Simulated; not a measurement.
# Ga3Mo: a trial structure relaxed, part 2 of 4

Where does Ga3Mo go from the start given, BiF3 (D0_3) type (Fm-3m, No. 225)?

DFT PBE, scalar-relativistic, plane waves, PAW. The steps go on from the part before.

**4. Coarse relaxation**

input.yaml reads:

```yaml
crystal:
  lattice:
    - [0.0, 3.179970082, 3.179970082]
    - [3.179970082, 0.0, 3.179970082]
    - [3.179970082, 3.179970082, 0.0]
  atoms:
    - { symbol: Ga, position: [0.5, 0.5, 0.5] }
    - { symbol: Ga, position: [0.25, 0.25, 0.25] }
    - { symbol: Ga, position: [0.75, 0.75, 0.75] }
    - { symbol: Mo, position: [0.0, 0.0, 0.0] }
basis:
  ecutwfc: 420
kpoints:
  mp_grid: { grid: [6, 6, 6] }
hamiltonian:
  xc: pbe
scf:
  occupations: { method: gaussian, width: 0.1 }
  lower_state_search: "off"
output:
  forces: true
  stress: true
  eigenvalues: true
relax:
  adjacent_minimum: "off"
  f_tol: 0.04
  max_steps: 70
  cell: { stress_tol: 0.4 }
```

Started as:

```console
$ dft run input.yaml --threads 1 --pin off --max-ram 2560MiB --backend cpu --events-out ev --progress --plain --runs-dir out
```

The log of the run:

```text
Warning: RAYON_NUM_THREADS=1 ignored (pool sized by the plan → 1); use --threads N
Engine: dft, x86_64-unknown-linux-gnu
Pseudopotentials: kind: paw
Pseudopotential: Ga, paw, valence charge 13, recommended cutoff 420 eV (normal), Ga.paw
Pseudopotential: Mo, paw, valence charge 14, recommended cutoff 420 eV (normal), Mo.paw
Functional definition: PBE
  parameter kappa = 0.804
  parameter beta = 0.06672455060314922
  exchange = pbe_x(kappa = kappa, mu = beta*pi^2/3)
  correlation = pbe_c(beta = beta)
Crystal: 4 atoms, lattice volume = 64.313 Å³
Basis set: ecut = 420 eV, 1243 PW (Γ), exchange–correlation on 64×64×64 points (8 copies of the dense FFT grid, shifted against one another)
Bands: 32, of which v1, the nominal top of the filled ones, is band 27 counted from 1 (26 counted from 0)
Symmetry: 48 space group operations
Space group: Fm-3m (ITA 225), of the structure as read, at distance tolerance 4.0e-5 Å
k-points: 16 of 216
Non-local potential: Ga, projectors of the file, l = 0: 2, l = 1: 2, l = 2: 3, l = 3: 1
Non-local potential: Mo, projectors of the file, l = 0: 3, l = 1: 2, l = 2: 2, l = 3: 1
PAW form: soft (Blöchl's): semilocal exchange-correlation on the pseudo side does not see the compensation charge
PAW one-centre angular grid: Ga, 590 points (default); XC on 64 Gauss nodes
PAW one-centre angular grid: Mo, 590 points (default); XC on 64 Gauss nodes
Initial density: superposition of atomic densities (neutral atoms: chi_scale 0, normalization atom), corrected by the library's trained network
Initial wavefunctions: pseudopotential atomic-orbital guess
Functional: x = pbe(κ = 0.804, μ = 0.2195149727645171), c = pbe(β = 0.06672455060314922)
SCF iter   1: F=—  HF=-16303.394369 eV  |F-HF|=—  |Δ(HF+E_count)|=         —  Δρ=3.83e-3  dr2=5.14e-3  ethr=1.77e-3  ⟨swp⟩=5.1  Hψ=1787  notcnv=0
preconditioner: auto → Kerker (q_TF=auto, 2.642 Å⁻¹)  [metal: Δε(μ)=0.023 eV  Ē_g=13.726 eV  σ=0.100 eV  W_gap=0.13  n_scr=14 (ndim 8)  ℏωp=31.1 eV  f_vac=0.000  D(μ)=4.11/eV (n_scr^D=50)]
SCF iter   2: F=—  HF=-16303.395421 eV  |F-HF|=—  |Δ(HF+E_count)|=   1.05e-3  Δρ=2.37e-3  dr2=2.06e-3  ethr=9.69e-6  ⟨swp⟩=2.0  Hψ=745  notcnv=0
SCF iter   3: F=—  HF=-16303.395432 eV  |F-HF|=—  |Δ(HF+E_count)|=   1.17e-5  Δρ=5.22e-4  dr2=2.57e-4  ethr=3.88e-6  ⟨swp⟩=2.2  Hψ=829  notcnv=0
SCF iter   4: F=—  HF=-16303.395270 eV  |F-HF|=—  |Δ(HF+E_count)|=   1.63e-4  Δρ=1.95e-4  dr2=3.37e-5  ethr=4.86e-7  ⟨swp⟩=2.0  Hψ=831  notcnv=0
SCF iter   5: F=—  HF=-16303.395257 eV  |F-HF|=—  |Δ(HF+E_count)|=   1.27e-5  Δρ=4.73e-5  dr2=7.59e-7  ethr=6.37e-8  ⟨swp⟩=2.1  Hψ=686  notcnv=0
SCF iter   6: F=—  HF=-16303.395257 eV  |F-HF|=—  |Δ(HF+E_count)|=   1.56e-7  Δρ=1.24e-5  dr2=7.31e-8  ethr=1.89e-10  ⟨swp⟩=6.9  Hψ=2354  notcnv=0
SCF iter   7: F=—  HF=-16303.395257 eV  |F-HF|=—  |Δ(HF+E_count)|=   7.23e-8  Δρ=1.17e-5  dr2=4.06e-8  ethr=1.38e-10  ⟨swp⟩=4.8  Hψ=1973  notcnv=0
SCF iter   8: F=-16303.395257 eV  HF=-16303.395257 eV  |F-HF|=1.43e-9  |Δ(HF+E_count)|=   5.01e-8  Δρ=2.31e-6  dr2=2.55e-9  ethr=7.66e-11  ⟨swp⟩=4.1  Hψ=1724  notcnv=0
SCF 1 converged in 8 iterations: F = -16303.395257 eV  dr2 = 2.55e-9
relax step   1: F+E_penalty+E_count = -16303.39525715 eV  Δ(F+E_penalty+E_count) = +0.000e0 eV  max|allowed force component| = 1.735e-17 eV/Å  Δτ_max = 0.0000 Å  P = +2.049 GPa  Ω = 64.313 Å³  (8 SCF iters, dr2 threshold 1.00e-7 eV, accepted)
Crystal: 4 atoms, lattice volume = 66.161 Å³
Basis set: ecut = 420 eV, 1291 PW (Γ), exchange–correlation on 64×64×64 points (8 copies of the dense FFT grid, shifted against one another)
Initial density: handed on by an earlier stage of this run
Initial wavefunctions: those handed on with the density
iter 1 solved again at ethr=2.18e-6 eV; its pass at ethr=3.10e-3 eV (dr2=1.16e-3 eV) is discarded
SCF iter   1: F=—  HF=-16303.401885 eV  |F-HF|=—  |Δ(HF+E_count)|=         —  Δρ=1.21e-3  dr2=1.17e-3  ethr=2.18e-6  ⟨swp⟩=2.0  Hψ=2633  notcnv=0
preconditioner: auto → Kerker (q_TF=auto, 2.629 Å⁻¹)  [metal: Δε(μ)=0.016 eV  Ē_g=13.591 eV  σ=0.100 eV  W_gap=0.09  n_scr=14 (ndim 8)  ℏωp=30.6 eV  f_vac=0.000  D(μ)=4.03/eV (n_scr^D=50)]
SCF iter   2: F=—  HF=-16303.401711 eV  |F-HF|=—  |Δ(HF+E_count)|=   1.74e-4  Δρ=7.85e-4  dr2=4.07e-4  ethr=2.18e-6  ⟨swp⟩=1.1  Hψ=553  notcnv=0
SCF iter   3: F=—  HF=-16303.401643 eV  |F-HF|=—  |Δ(HF+E_count)|=   6.80e-5  Δρ=2.41e-4  dr2=4.87e-5  ethr=7.67e-7  ⟨swp⟩=2.1  Hψ=778  notcnv=0
SCF iter   4: F=—  HF=-16303.401623 eV  |F-HF|=—  |Δ(HF+E_count)|=   2.00e-5  Δρ=8.07e-5  dr2=3.13e-6  ethr=9.19e-8  ⟨swp⟩=2.0  Hψ=867  notcnv=0
iter 5 did not close the SCF: its close was put off for the readings that it lacked (scf_convergence_deferred on its scf_iter line)
SCF iter   5: F=-16303.401624 eV  HF=-16303.401624 eV  |F-HF|=1.72e-7  |Δ(HF+E_count)|=   1.00e-6  Δρ=1.31e-5  dr2=1.02e-7  ethr=5.90e-9  ⟨swp⟩=2.0  Hψ=873  notcnv=0
SCF iter   6: F=-16303.401624 eV  HF=-16303.401624 eV  |F-HF|=6.53e-9  |Δ(HF+E_count)|=   5.57e-8  Δρ=3.69e-6  dr2=6.33e-9  ethr=1.92e-10  ⟨swp⟩=2.0  Hψ=1840  notcnv=0
SCF 2 converged in 6 iterations: F = -16303.401624 eV  dr2 = 6.33e-9
relax step   2: F+E_penalty+E_count = -16303.40162407 eV  Δ(F+E_penalty+E_count) = -6.367e-3 eV  max|allowed force component| = 3.932e-17 eV/Å  Δτ_max = 0.0000 Å  P = -0.751 GPa  Ω = 66.161 Å³  energy of the carried Pulay correction = -6.874e-4 eV  (6 SCF iters, dr2 threshold 4.00e-7 eV, accepted)
Crystal: 4 atoms, lattice volume = 65.655 Å³
iter 1 solved again at ethr=1.13e-7 eV; its pass at ethr=3.10e-3 eV (dr2=6.00e-5 eV) is discarded
SCF iter   1: F=—  HF=-16303.403068 eV  |F-HF|=—  |Δ(HF+E_count)|=         —  Δρ=3.16e-4  dr2=7.20e-5  ethr=1.13e-7  ⟨swp⟩=2.3  Hψ=2436  notcnv=0
preconditioner: auto → Kerker (q_TF=auto, 2.633 Å⁻¹)  [metal: Δε(μ)=0.027 eV  Ē_g=13.600 eV  σ=0.100 eV  W_gap=0.15  n_scr=14 (ndim 8)  ℏωp=30.7 eV  f_vac=0.000  D(μ)=4.10/eV (n_scr^D=50)]
SCF iter   2: F=—  HF=-16303.403056 eV  |F-HF|=—  |Δ(HF+E_count)|=   1.19e-5  Δρ=2.08e-4  dr2=2.52e-5  ethr=1.13e-7  ⟨swp⟩=2.0  Hψ=829  notcnv=0
SCF iter   3: F=—  HF=-16303.403052 eV  |F-HF|=—  |Δ(HF+E_count)|=   3.69e-6  Δρ=7.19e-5  dr2=4.15e-6  ethr=4.76e-8  ⟨swp⟩=2.0  Hψ=752  notcnv=0
iter 4 did not close the SCF: its close was put off for the readings that it lacked (scf_convergence_deferred on its scf_iter line)
SCF iter   4: F=-16303.403050 eV  HF=-16303.403050 eV  |F-HF|=1.08e-8  |Δ(HF+E_count)|=   2.46e-6  Δρ=1.76e-5  dr2=1.45e-7  ethr=7.83e-9  ⟨swp⟩=2.0  Hψ=856  notcnv=0
iter 5 did not close the SCF: its close was put off for the readings that it lacked (scf_convergence_deferred on its scf_iter line)
SCF iter   5: F=-16303.403050 eV  HF=-16303.403050 eV  |F-HF|=1.52e-9  |Δ(HF+E_count)|=   6.02e-8  Δρ=3.73e-6  dr2=4.48e-9  ethr=2.73e-10  ⟨swp⟩=2.0  Hψ=874  notcnv=0
SCF iter   6: F=-16303.403050 eV  HF=-16303.403050 eV  |F-HF|=6.04e-10  |Δ(HF+E_count)|=  7.44e-10  Δρ=7.83e-7  dr2=3.26e-10  ethr=8.45e-12  ⟨swp⟩=1.3  Hψ=1420  notcnv=0
SCF 3 converged in 6 iterations: F = -16303.403050 eV  dr2 = 3.26e-10
relax step   3: F+E_penalty+E_count = -16303.40304998 eV  Δ(F+E_penalty+E_count) = -1.426e-3 eV  max|allowed force component| = 5.320e-17 eV/Å  Δτ_max = 0.0000 Å  P = -0.028 GPa  Ω = 65.655 Å³  energy of the carried Pulay correction = -5.011e-4 eV  (6 SCF iters, dr2 threshold 4.00e-7 eV, accepted)
Initial wavefunctions: pseudopotential atomic-orbital guess (no wavefunctions were taken with the density)
iter 1 solved again at ethr=1.13e-8 eV; its pass at ethr=3.10e-3 eV (dr2=5.98e-6 eV) is discarded
SCF iter   1: F=—  HF=-16303.403025 eV  |F-HF|=—  |Δ(HF+E_count)|=         —  Δρ=5.38e-4  dr2=4.11e-6  ethr=1.13e-8  ⟨swp⟩=3.4  Hψ=3331  notcnv=0
preconditioner: auto → Kerker (q_TF=auto, 2.633 Å⁻¹)  [metal: Δε(μ)=0.027 eV  Ē_g=13.606 eV  σ=0.100 eV  W_gap=0.15  n_scr=14 (ndim 8)  ℏωp=30.7 eV  f_vac=0.000  D(μ)=4.10/eV (n_scr^D=50)]
SCF iter   2: F=—  HF=-16303.403425 eV  |F-HF|=—  |Δ(HF+E_count)|=   4.00e-4  Δρ=2.75e-4  dr2=1.31e-6  ethr=7.75e-9  ⟨swp⟩=2.0  Hψ=752  notcnv=0
SCF iter   3: F=—  HF=-16303.403560 eV  |F-HF|=—  |Δ(HF+E_count)|=   1.35e-4  Δρ=3.12e-5  dr2=3.03e-8  ethr=2.48e-9  ⟨swp⟩=2.0  Hψ=752  notcnv=0
SCF iter   4: F=—  HF=-16303.403562 eV  |F-HF|=—  |Δ(HF+E_count)|=   1.58e-6  Δρ=5.26e-6  dr2=3.73e-9  ethr=5.73e-11  ⟨swp⟩=2.0  Hψ=873  notcnv=0
iter 5 did not close the SCF: its close was put off for the readings that it lacked (scf_convergence_deferred on its scf_iter line)
SCF iter   5: F=-16303.403562 eV  HF=-16303.403562 eV  |F-HF|=2.53e-10  |Δ(HF+E_count)|=   3.61e-8  Δρ=6.18e-7  dr2=7.26e-11  ethr=7.03e-12  ⟨swp⟩=2.0  Hψ=845  notcnv=0
SCF iter   6: F=-16303.403562 eV  HF=-16303.403562 eV  |F-HF|=3.64e-12  |Δ(HF+E_count)|=  3.00e-10  Δρ=1.73e-7  dr2=7.20e-12  ethr=1.00e-12  ⟨swp⟩=2.1  Hψ=1667  notcnv=0
SCF 4 converged in 6 iterations: F = -16303.403562 eV  dr2 = 7.20e-12
relax step   4: F+E_penalty+E_count = -16303.40356171 eV  Δ(F+E_penalty+E_count) = -5.117e-4 eV  max|allowed force component| = 6.245e-17 eV/Å  Δτ_max = 0.0000 Å  P = -0.033 GPa  Ω = 65.655 Å³  stress off target by 3.30e-2 GPa  SCF on the basis re-selected at this cell (its energy is not comparable with the rows above)  (6 SCF iters)
basis re-selected at this cell: Δ(F+E_penalty+E_count) = -5.117e-4 eV, ΔP = -0.005 GPa vs the last step (what re-selecting the basis moved, of the pressure what is left beyond the Pulay correction that the steps carried, after the strain that the cell walked since its last selection, with what the two solves' SCF thresholds leave and, on support functions, any second-order correction that the steps lacked; it is no measure of the basis error at this ecutwfc). This SCF's stress stands 3.30e-2 GPa from its target on what of the cell is left free (relax.cell.stress_tol is 4.00e-1 GPa) and its largest allowed force component is 6.25e-17 eV/Å (relax.f_tol is 4.00e-2 eV/Å): within both
SCF converged after 6 iterations
Free energy (F): -16303.403562 eV
Harris-Foulkes:  -16303.403562 eV  (|F-HF|=3.64e-12)
Internal energy: -16303.383081 eV  (E = F + TS)
E sigma→0 (E₀):  -16303.393321 eV
Entropy (-TS):   -0.020481 eV (-5.120 meV/atom)
Fermi energy:    13.703568 eV
--- Per-component energies (eV) ---
  E_band       = -105.673020
  E_kinetic    = 789.107833
  E_local      = -5870.875061  (includes V_loc(G=0)·N_el)
  E_nonlocal   = 1416.317775
  E_hartree    = 2666.979629
  E_xc         = -391.309962
  E_vxc        = -403.491650  (∫ρ·V_xc dr)
  E_paw        = -9163.891547  (= ΣΔE_a)
  E_vpaw       = -1370.690777  (= ΣTr[D̂ρ^β])
  E_aug_tail   = -0.000284  (compensation charges beyond the density's cutoff)
  E_ewald      = -5749.711464
  E_smearing   = -0.020481  (= −TS)
  E_closure    = -0.000000  (closes the sum)
  Σ components = -16303.403562   (vs F -16303.403562, Δ=0.00e0)
--- Forces (eV/Å), atoms counted from 1 ---
  atom   1  Ga     0.00000000    -0.00000000    -0.00000000
  atom   2  Ga     0.00000000     0.00000000     0.00000000
  atom   3  Ga    -0.00000000    -0.00000000    -0.00000000
  atom   4  Mo    -0.00000000     0.00000000     0.00000000
  max |Σ_I F_I| component: 2.78e-17 eV/Å
--- Stress (GPa, compression-positive) ---
       -0.032960       0.000000       0.000000
        0.000000      -0.032960       0.000000
        0.000000       0.000000      -0.032960
  P = ⅓ Tr σ = -0.0330 GPa (-0.330 kbar)
--- Band table (eV; the first three rows and the last of 16) ---
  k-point 0: bands = ["-46.7918", "-20.9247", "-20.9247", "-20.9247", "-1.4511", "-1.4511", "-1.4270", "-1.4270", "-1.4270", "-1.1761", "-1.1761", "-1.1761", "-1.1063", "-1.1063", "-1.0197", "-1.0197", "-1.0197", "-0.9755", "-0.9755", "2.3816", "10.7196", "10.7196", "10.7196", "11.7878", "13.0673", "13.0673", "14.1653", "14.2325", "14.2325", "14.2325", "18.1382", "18.1382"]
  k-point 1: bands = ["-46.7917", "-20.9273", "-20.9251", "-20.9251", "-1.4352", "-1.4352", "-1.4347", "-1.4337", "-1.4337", "-1.1682", "-1.1682", "-1.1588", "-1.1040", "-1.1040", "-1.0356", "-1.0263", "-1.0263", "-0.9836", "-0.9836", "2.7086", "9.1556", "10.7566", "10.7566", "12.2174", "12.4911", "12.4911", "13.6284", "15.2646", "15.2646", "15.5331", "16.9954", "16.9954"]
  k-point 2: bands = ["-46.7915", "-20.9323", "-20.9258", "-20.9258", "-1.4493", "-1.4493", "-1.4399", "-1.3983", "-1.3983", "-1.1465", "-1.1465", "-1.1175", "-1.1026", "-1.1026", "-1.0877", "-1.0433", "-1.0433", "-1.0013", "-1.0013", "3.6661", "7.1166", "10.5896", "10.5896", "11.5428", "12.5821", "12.5821", "13.5121", "15.2981", "15.2981", "16.0667", "16.6933", "16.6933"]
  k-point 15: bands = ["-46.7914", "-20.9330", "-20.9298", "-20.9283", "-1.4594", "-1.4582", "-1.4505", "-1.4035", "-1.3541", "-1.1668", "-1.1651", "-1.1342", "-1.1150", "-1.0873", "-1.0669", "-1.0605", "-1.0214", "-1.0077", "-0.9873", "6.1821", "6.3499", "7.1776", "9.1905", "11.4962", "12.8445", "13.1930", "13.2968", "14.2467", "15.5594", "16.8005", "17.9812", "19.4085"]
--- Relaxed structure (3 steps of the walk, 3 accepted, 1 SCFs on fresh bases) ---
  F+E_penalty+E_count = -16303.40356171 eV   max|allowed force component| = 6.245e-17 eV/Å   (the final SCF, on the basis selected at the relaxed cell)
  cell:  # Å, volume = 65.6549 Å³
    - [-4.585834829606032e-34, 3.201933506261064, 3.201933506261064]
    - [3.201933506261064, 7.483827673315399e-35, 3.201933506261064]
    - [3.201933506261064, 3.201933506261064, 4.2992201527556547e-35]
  atoms:
    - { symbol: Ga, position: [0.49999999999999994, 0.49999999999999994, 0.49999999999999994] }
    - { symbol: Ga, position: [0.24999999999999997, 0.24999999999999997, 0.24999999999999997] }
    - { symbol: Ga, position: [0.75, 0.75, 0.75] }
    - { symbol: Mo, position: [-3.2788838172562313e-34, 3.083311260962274e-34, 2.054411336840675e-34] }
```

Run time: 6.5 s. Hardware: 1 thread of Intel Xeon Platinum 8375C at 2.90GHz (Ice Lake), shared host; peak memory 0.42 GiB.

Step by step:

| step | energy from step 1 (eV/cell) | largest force component (eV/Å) | pressure (GPa) | volume (Å³) |
| --- | --- | --- | --- | --- |
| 1 | 0.0000 | 0.0000 | 2.05 | 64.31 |
| 2 | -0.0064 | 0.0000 | -0.75 | 66.16 |
| 3 | -0.0078 | 0.0000 | -0.03 | 65.65 |
| 4 | -0.0083 | 0.0000 | -0.03 | 65.65 |

Step 1 is the start. Step 4 repeats the geometry before it on a plane-wave basis chosen anew for that cell, so its energy need not be comparable with the rows above.

Lengths and angles in the start's conventional setting:

|  | before | after | change |
| --- | --- | --- | --- |
| a (Å) | 6.360 | 6.404 | +0.7 % |
| b (Å) | 6.360 | 6.404 | +0.7 % |
| c (Å) | 6.360 | 6.404 | +0.7 % |
| volume (Å³/atom) | 16.08 | 16.41 | +2.1 % |
| shortest distance (Å) | 2.754 | 2.773 | +0.7 % |
| space group (0.01 Å) | Fm-3m | Fm-3m | same |

The run keeps the 48 symmetry operations of the start, so it could not have lowered the symmetry.

[end of part 2 of 4]
